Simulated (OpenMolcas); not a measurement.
# Ru⁵⁺ with 6 ligands (cyanide (C-bound)): CASSCF and CASPT2 levels and susceptibility

Aim: the ligand-field states of Ru⁵⁺ in this surrounding, its lowest levels with spin-orbit coupling and its magnetic susceptibility.

Method: state-averaged CASSCF and CASPT2, spin-orbit coupling by RASSI with atomic mean-field integrals. Code: OpenMolcas 26.06.

## (1) The system

- Species: Ru⁵⁺ (ruthenium, Z = 44, 39 electrons)
- Basis: ANO-RCC-VDZP [6s5p3d1f], 211 functions with the ligands
- Scalar Hamiltonian: DKH2, point nucleus
- Inactive shells: 1s 2s 2p 3s 3p 3d 4s 4p of the metal, and all ligand shells
- Active space: 3 electrons in 5 orbitals (4d)
- Some configurations of this space: 4d3
- Orbitals: optimised for each spin and parity, averaged over all roots

Outer shells as boxes (Hund's rule):

4d3
```
4d [↑ ][↑ ][↑ ][  ][  ]
```

Ru⁵⁺ is taken with 6 ligands (cyanide (C-bound)) in octahedron coordination (Oh) at 1.91 Å. A charge of +0.167 e stands 2.4 Å behind each ligand. Ligand basis ANO-RCC-VDZP. The distances are assumed, not relaxed.

```xyz
13

Ru    0.0000    0.0000    0.0000
C     1.9100    0.0000    0.0000
N     3.0700    0.0000    0.0000
C     0.0000    1.9100    0.0000
N     0.0000    3.0700    0.0000
C    -1.9100    0.0000    0.0000
N    -3.0700    0.0000    0.0000
C     0.0000   -1.9100    0.0000
N     0.0000   -3.0700    0.0000
C     0.0000    0.0000    1.9100
N     0.0000    0.0000    3.0700
C     0.0000    0.0000   -1.9100
N     0.0000    0.0000   -3.0700
```

Each step is its own input file, run in one work folder so that later steps find the files of earlier ones. Labels, J, g values, rates, χT and fits are worked out afterwards by a script from the matrices that RASSI stores. The input lists half of the charges; inversion (Group=XYZ) makes the rest.

## (2) GATEWAY and SEWARD: basis and integrals

The input, a.inp:

```
&GATEWAY
Coord
13

Ru 0.0 0.0 0.0
C 1.910000 0.000000 0.000000
N 3.070000 0.000000 0.000000
C 0.000000 1.910000 0.000000
N 0.000000 3.070000 0.000000
C -1.910000 0.000000 0.000000
N -3.070000 0.000000 0.000000
C 0.000000 -1.910000 0.000000
N 0.000000 -3.070000 0.000000
C 0.000000 0.000000 1.910000
N 0.000000 0.000000 3.070000
C 0.000000 0.000000 -1.910000
N 0.000000 0.000000 -3.070000
Basis=Ru.ANO-RCC-VDZP,C.ANO-RCC-VDZP,N.ANO-RCC-VDZP
Group=XYZ
NoMove
AngMom=0.0 0.0 0.0
AMFI
RICD
XField
3 Angstrom 0
5.470000 0.000000 0.000000 0.166667
0.000000 5.470000 0.000000 0.166667
0.000000 0.000000 5.470000 0.166667
&SEWARD
```

Started as:

```sh
> OMP_NUM_THREADS=1 MOLCAS_MEM=2457 MOLCAS_PROJECT=a pymolcas a.inp > a.log
```

The log of the run:

```text
Basis set label: RU.ANO-RCC...6S5P3D1F.

      Electronic valence basis set:
      ------------------
      Associated Effective Charge  44.000000 au
      Associated Actual Charge     44.000000 au
      Nuclear Model: Point charge

      Shell  nPrim  nBasis  Cartesian Spherical Contaminant
         s      21       6        X
         p      18       5        X
         d      13       3                 X
         f       6       1                 X
                  Relativistic Douglas-Kroll-Hess integrals:
                    - DKH order of Hamiltonian: 2
                    - DKH order of Properties : 0
                  Atomic mean-field integrals
```

## (3) Reference wave functions, quartets of even parity, 10 roots

The input, a.inp:

```
&RASSCF
FileOrb=start.orb
Symmetry=1
Spin=4
nActEl=3 0 0
Inactive=30 30
Ras2=5 0
CIRoot=10 10 1
SDav=10
CIMx=300
Iter=150 100
PrWF=0.3
OrbListing=Nothing
MaxOrb=0
LevShft=1.0
>>> COPY $Project.JobIph JOB001
```

start.orb holds start orbitals that the driver prepared beforehand, or those of the step before.

The log of the run (excerpt; [...] marks lines left out):

```text
[...]
      Number of active orbitals                  5
[...]
      Spin quantum number                      1.5
[...]
      Active orbitals                            5   0
[...]
      Number of CSFs                            10
      Number of root(s) required                10
[...]
      Convergence after 19 iterations
[...]
      Natural orbitals and occupation numbers for root  1
      sym 1:  -0.000000   1.000000  -0.000000   1.000000   1.000000
      Natural orbitals and occupation numbers for root  2
      sym 1:   0.000069   0.000069   0.999931   1.000000   0.999931
      Natural orbitals and occupation numbers for root  3
      sym 1:   0.000062   0.999938   0.000062   1.000000   0.999938
::    RASSCF root number  1 Total energy:  -5081.60601307
::    RASSCF root number  2 Total energy:  -5081.29795045
::    RASSCF root number  3 Total energy:  -5081.29795045
[...]
::    RASSCF root number  7 Total energy:  -5081.26890891
::    RASSCF root number  8 Total energy:  -5080.98541617
::    RASSCF root number  9 Total energy:  -5080.98541617
::    RASSCF root number 10 Total energy:  -5080.98541617
```

## (4) CASSCF: doublets of even parity, 40 roots

The input, a.inp:

```
&RASSCF
FileOrb=start.orb
Symmetry=1
Spin=2
nActEl=3 0 0
Inactive=30 30
Ras2=5 0
CIRoot=40 40 1
SDav=40
CIMx=300
Iter=150 100
PrWF=0.3
OrbListing=Nothing
MaxOrb=0
LevShft=1.0
>>> COPY $Project.JobIph JOB002
```

The log of the run (excerpt; [...] marks lines left out):

```text
[...]
      Number of active orbitals                  5
[...]
      Spin quantum number                      0.5
[...]
      Active orbitals                            5   0
[...]
      Number of CSFs                            40
      Number of root(s) required                40
[...]
      Convergence after 15 iterations
[...]
      Natural orbitals and occupation numbers for root  1
      sym 1:   1.000429   0.998903   0.000230   0.998476   0.001962
      Natural orbitals and occupation numbers for root  2
      sym 1:   0.998110   0.999635   0.001962   1.000063   0.000230
      Natural orbitals and occupation numbers for root  3
      sym 1:   0.999398   0.999984   0.000398   0.999876   0.000343
::    RASSCF root number  1 Total energy:  -5081.55658735
::    RASSCF root number  2 Total energy:  -5081.55658735
::    RASSCF root number  3 Total energy:  -5081.55093061
[...]
::    RASSCF root number 27 Total energy:  -5080.95682787
::    RASSCF root number 28 Total energy:  -5080.95682787
::    RASSCF root number 29 Total energy:  -5080.95682787
::    RASSCF root number 30 Total energy:  -5080.94646788
```

## (5) RASSI: spin-orbit coupling between the states

The input, a.inp:

```
&RASSI
NrOfJobIphs=2 10 40
1 2 3 4 5 6 7 8 9 10
1 2 3 4 5 6 7 8 9 10 11 12 13 14 15 16 17 18 19 20 21 22 23 24 25 26 27
28 29 30 31 32 33 34 35 36 37 38 39 40
IphNames
JOB001
JOB002
EJob
SpinOrbit
DIPRint=1.0
SOCoupling=1000.0
Subsets=2
Property=9
'ANGMOM' 1 'ANGMOM' 2 'ANGMOM' 3 'MLTPL  1' 1 'MLTPL  1' 2 'MLTPL  1' 3
'AMFI' 1 'AMFI' 2 'AMFI' 3
SOProperty=3
'ANGMOM' 1 'ANGMOM' 2 'ANGMOM' 3
```

The log of the run (excerpt; [...] marks lines left out):

```text
SPIN-FREE ENERGIES:
  (Shifted by EMIN (a.u.) =      -5081.6060130727)
 SF State       Relative EMIN(au)   Rel lowest level(eV)    D:o, cm**(-1)
     1             0.0000000000        0.0000000000              0.0000
    11             0.0494257230        1.3449424382          10847.6923
    12             0.0494257230        1.3449424382          10847.6923
    13             0.0550824597        1.4988700854          12089.2025
    14             0.0550824597        1.4988700854          12089.2025
    15             0.0550824597        1.4988700854          12089.2025
    16             0.0840914623        2.2882452614          18455.9427
    17             0.0840914623        2.2882452614          18455.9427
    18             0.0840914623        2.2882452614          18455.9427
     2             0.3080626185        8.3828108998          67611.9296
[...]
Eigenvalues of complex Hamiltonian:
   -----------------------------------
  (Shifted by EMIN (a.u.) =      -5081.6060130727)
 SO State       Relative EMIN(au)   Rel lowest level(eV)    D:o, cm**(-1)
     1            -0.0003519847        0.0000000000              0.0000
     2            -0.0003519847        0.0000000000              0.0000
     3            -0.0003519847        0.0000000000              0.0000
     4            -0.0003519847        0.0000000000              0.0000
     5             0.0490339029        1.3438584640          10838.9495
     6             0.0490339029        1.3438584640          10838.9495
     7             0.0490339029        1.3438584637          10838.9495
     8             0.0490339029        1.3438584637          10838.9495
     9             0.0544616634        1.4915553504          12030.2052
    10             0.0544616634        1.4915553504          12030.2052
    11             0.0544616635        1.4915553532          12030.2052
[...]
```

Time for these steps: 68 s (1 thread of Arm Neoverse V2, shared host).

States without spin-orbit coupling:

```tsv
state	degeneracy	E (cm-1)
4A2	1	0
2E	2	10848
doublet	3	12089
doublet	3	18456
4T2	3	67612
4T1	3	73986
doublet	3	75799
doublet	1	75855
doublet	3	77107
2E	2	78946
2T1	3	80442
2T2	3	83428
doublet	1	86943
2E	2	93977
4T1	3	136205
2T2	3	142480
doublet	3	144753
2T1	3	147783
doublet	3	159278
2E	2	213353
```

With spin-orbit coupling:

```
E (cm-1)  Degeneracy  Label  2S+1               g
     0.0           4     Γ8     4                
   10839           4     Γ8     2                
   12030           4     Γ8     2                
   12161           2            2  0.45 0.45 0.45
   18590           2            2  1.80 1.80 1.80
   18626           4     Γ8     2                
   67283           2            4  2.97 2.97 2.97
   67485           4     Γ8     4                
   67814           4     Γ8     4                
   67878           2            4  2.36 2.36 2.36
   73612           2     Γ6     4  3.02 3.02 3.02
   73897           4     Γ8     4                
   74184           2     Γ7     4  2.12 2.12 2.12
   74244           4     Γ8     4                
   75730           2            2  0.18 0.18 0.18
   75870           4     Γ8     2                
   75992           2            2  2.40 2.40 2.40
   76887           2            2  1.33 1.33 1.33
   77378           4     Γ8     2                
   79103           4     Γ8     2                
   80573           4     Γ8     2                
   80577           2            2  0.19 0.19 0.19
   83338           2     Γ7     2  1.18 1.18 1.18
   83624           4     Γ8     2
```

Principal g values are given for doublets only; a zero marks a field direction without first-order Zeeman splitting.

Powder χT (cm³ K/mol): 1.85 at 2 K, 1.85 at 5 K, 1.85 at 10 K, 1.85 at 20 K, 1.85 at 50 K, 1.85 at 100 K, 1.85 at 150 K, 1.85 at 200 K, 1.85 at 250 K, 1.85 at 300 K.

The orbitals of the open shell are 60 to 70 % metal; the Mulliken charge of the metal is +0.39 e.

## (6) CASPT2: IPEA 0.25, imaginary shift 0.1 (closed shells correlated: 4s 4p of the metal, with ligand shells; the Frozen line counts the rest)

The input, a.inp:

```
>>> COPY JOB001 $Project.JobIph
&CASPT2
Multistate=10 1 2 3 4 5 6 7 8 9 10
NoMult
Frozen=14 12
IPEA=0.25
Imaginary=0.1
MaxIter=60
WThr=0.0 0.3 0.05
PrWF=0.5
NoMix
>>> COPY JOB002 $Project.JobIph
&CASPT2
Multistate=40 1 2 3 4 5 6 7 8 9 10 11 12 13 14 15 16 17 18 19 20 21 22
23 24 25 26 27 28 29 30 31 32 33 34 35 36 37 38 39 40
NoMult
Frozen=14 12
IPEA=0.25
Imaginary=0.1
MaxIter=60
WThr=0.0 0.3 0.05
PrWF=0.5
NoMix
```

The log of the run:

```text
Orbital specifications:
      -----------------------

      Symmetry species                           1   2
                                                ag  au
      Frozen orbitals                           14  12
      Inactive orbitals                         16  18
      Active orbitals                            5   0
      Secondary orbitals                        70  76
      Deleted orbitals                           0   0
      Number of basis functions                105 106
Type of calculation                        SS-CASPT2
      Fock operator                              state-specific
      IPEA shift                                 0.25
      Real shift                                 0.00
      Imaginary shift                            0.10
      The input orbitals will be transformed to quasi-canonical
Reference energy:       -5081.6060130727
      E2 (Non-variational):      -2.4177137628
      Shift correction:          -0.0051507666
      E2 (Variational):          -2.4228645294
      Total energy:           -5084.0288776021
      Residual norm:              0.0000007452
      Reference weight:           0.50948
      Contributions to the CASPT2 correlation energy
      Active & Virtual Only:         -0.0124173804
      One Inactive Excited:          -0.2650786659
      Two Inactive Excited:          -2.1402177165
Reference energy:       -5081.2979504542
      E2 (Non-variational):      -2.4219719471
      Shift correction:          -0.0055211294
      E2 (Variational):          -2.4274930765
      Total energy:           -5083.7254435307
      Residual norm:              0.0000001614
      Reference weight:           0.50245
      Contributions to the CASPT2 correlation energy
      Active & Virtual Only:         -0.0108603596
      One Inactive Excited:          -0.2612222905
      Two Inactive Excited:          -2.1498892970
::    CASPT2 Root  1     Total energy:  -5084.02887760
::    CASPT2 Root  2     Total energy:  -5083.72544353
::    CASPT2 Root  3     Total energy:  -5083.72564470
::    CASPT2 Root  4     Total energy:  -5083.72563864
::    CASPT2 Root  5     Total energy:  -5083.70546758
::    CASPT2 Root  6     Total energy:  -5083.70545149
::    CASPT2 Root  7     Total energy:  -5083.70549522
::    CASPT2 Root  8     Total energy:  -5083.42269708
::    CASPT2 Root  9     Total energy:  -5083.42275155
::    CASPT2 Root 10     Total energy:  -5083.42287902
Orbital specifications:
      -----------------------

      Symmetry species                           1   2
                                                ag  au
      Frozen orbitals                           14  12
      Inactive orbitals                         16  18
      Active orbitals                            5   0
      Secondary orbitals                        70  76
      Deleted orbitals                           0   0
      Number of basis functions                105 106
Type of calculation                        SS-CASPT2
      Fock operator                              state-specific
      IPEA shift                                 0.25
      Real shift                                 0.00
      Imaginary shift                            0.10
      The input orbitals will be transformed to quasi-canonical
Reference energy:       -5081.5565873497
      E2 (Non-variational):      -2.4399503890
      Shift correction:          -0.0052821780
      E2 (Variational):          -2.4452325670
      Total energy:           -5084.0018199167
      Residual norm:              0.0000006123
      Reference weight:           0.50539
      Contributions to the CASPT2 correlation energy
      Active & Virtual Only:         -0.0156515122
      One Inactive Excited:          -0.2744594378
      Two Inactive Excited:          -2.1498394390
Reference energy:       -5081.5565873494
      E2 (Non-variational):      -2.4406969076
      Shift correction:          -0.0052857334
      E2 (Variational):          -2.4459826410
      Total energy:           -5084.0025699904
      Residual norm:              0.0000006812
      Reference weight:           0.50522
      Contributions to the CASPT2 correlation energy
      Active & Virtual Only:         -0.0156424226
      One Inactive Excited:          -0.2752378380
      Two Inactive Excited:          -2.1498166470
::    CASPT2 Root  1     Total energy:  -5084.00181992
::    CASPT2 Root  2     Total energy:  -5084.00256999
::    CASPT2 Root  3     Total energy:  -5084.01029429
::    CASPT2 Root  4     Total energy:  -5084.00797697
::    CASPT2 Root  5     Total energy:  -5084.00859793
::    CASPT2 Root  6     Total energy:  -5083.98744338
::    CASPT2 Root  7     Total energy:  -5083.98739058
::    CASPT2 Root  8     Total energy:  -5083.98444590
::    CASPT2 Root  9     Total energy:  -5083.71456983
::    CASPT2 Root 10     Total energy:  -5083.71468229
::    CASPT2 Root 11     Total energy:  -5083.71457890
::    CASPT2 Root 12     Total energy:  -5083.71999372
::    CASPT2 Root 13     Total energy:  -5083.71102013
::    CASPT2 Root 14     Total energy:  -5083.71056092
::    CASPT2 Root 15     Total energy:  -5083.71188371
::    CASPT2 Root 16     Total energy:  -5083.70936860
::    CASPT2 Root 17     Total energy:  -5083.71157021
::    CASPT2 Root 18     Total energy:  -5083.70079750
::    CASPT2 Root 19     Total energy:  -5083.70069319
::    CASPT2 Root 20     Total energy:  -5083.70086162
::    CASPT2 Root 21     Total energy:  -5083.69170263
::    CASPT2 Root 22     Total energy:  -5083.69207949
::    CASPT2 Root 23     Total energy:  -5083.69232350
::    CASPT2 Root 24     Total energy:  -5083.69226479
::    CASPT2 Root 25     Total energy:  -5083.66580747
::    CASPT2 Root 26     Total energy:  -5083.66547874
::    CASPT2 Root 27     Total energy:  -5083.42039862
::    CASPT2 Root 28     Total energy:  -5083.42032969
::    CASPT2 Root 29     Total energy:  -5083.41999957
::    CASPT2 Root 30     Total energy:  -5083.41219482
```

This run took 9.5 min in all on 1 thread of Arm Neoverse V2, shared host.

SS-CASPT2: lowest energy less the reference's lowest, -2.4229 hartree; reference weights 0.478 to 0.509.

States without spin-orbit coupling:

```tsv
state	degeneracy	E (cm-1)
4A2	1	0
doublet	3	4372
2E	2	5856
doublet	3	9317
4T2	3	66567
doublet	1	67792
doublet	3	68974
doublet	3	69732
2E	2	69883
4T1	3	70979
2T1	3	72008
doublet	1	73878
2T2	3	73928
2E	2	79721
4T1	3	133024
2T2	3	133580
doublet	3	135388
2T1	3	136690
doublet	3	144701
2E	2	201598
```

With spin-orbit coupling:

```
E (cm-1)  Degeneracy  Label  2S+1               g
       0           4     Γ8     4                
    4340           4     Γ8     2                
    4490           2            2  0.45 0.45 0.45
    5850           4     Γ8     2                
    9500           2            2  1.80 1.80 1.80
    9650           4     Γ8     2                
   66250           2            4  2.92 2.92 2.92
   66430           4     Γ8     4                
   66700           4     Γ8     4                
   66820           2            4  2.35 2.35 2.35
   67770           2            2  2.12 2.12 2.12
   68830           2            2  0.14 0.14 0.14
   68920           4     Γ8     2                
   69510           2            2  0.98 0.98 0.98
   69910           4     Γ8     2                
   70250           4     Γ8     2                
   70900           2     Γ6     4  2.91 2.91 2.91
   71070           4     Γ8     4                
   71280           4     Γ8     4                
   71300           2     Γ7     4  2.09 2.09 2.09
   72240           2            2  0.16 0.16 0.16
   72260           4     Γ8     2                
   73930           2     Γ7     2  0.88 0.88 0.88
   74050           2     Γ7     2  1.70 1.70 1.70
```

Powder χT (cm³ K/mol): 1.82 at 2 K, 1.82 at 5 K, 1.82 at 10 K, 1.82 at 20 K, 1.82 at 50 K, 1.82 at 100 K, 1.82 at 150 K, 1.82 at 200 K, 1.82 at 250 K, 1.82 at 300 K.

## (7) The methods side by side

A. CASSCF
B. SS-CASPT2, IPEA 0.25, imaginary shift 0.1 (closed shells correlated: 4s 4p of the metal, with ligand shells; the Frozen line counts the rest)

```tsv
method	ground state	first state of that spin (cm-1)	first gap with spin-orbit (cm-1)	χT at 300 K
A	4A2	4T2 67610	10838.9	1.85
B	4A2	4T2 66570	4335.6	1.82
```

## (8) Outcome

| quantity | value |
| --- | --- |
| method | SS-CASPT2, IPEA 0.25, imaginary shift 0.1 (closed shells correlated: 4s 4p of the metal, with ligand shells; the Frozen line counts the rest) |
| spin-free ground state | 4A2, 1-fold in its orbital part |
| first state of the same spin within the active space | 4T2 at 66600 cm⁻¹ |
| lowest level | 4-fold Γ8 |
| next level | 4335.6 cm⁻¹ |
| χT at 300 K | 1.82 cm³ K/mol |
| effective moment at 300 K | 3.82 μB |

Cost by method:

```tsv
method	time of its own steps	time with the reference
A. CASSCF	68 s	68 s
B. SS-CASPT2, IPEA 0.25, imaginary shift 0.1, +4s 4p	9.5 min	11 min
```

Times are of one thread on a shared host.

What this shows: The spin-free ground state (4A2) is 1-fold and keeps the highest spin of the shell. χT at 300 K is 1.82, against 1.88 cm³ K/mol for the spin alone; near agreement at one temperature doesn't show that the orbital moment is quenched. CASPT2 does not keep the components of a term degenerate, and the means are used. The bonds are covalent and no ligand orbital is active, so the numbers are rough.
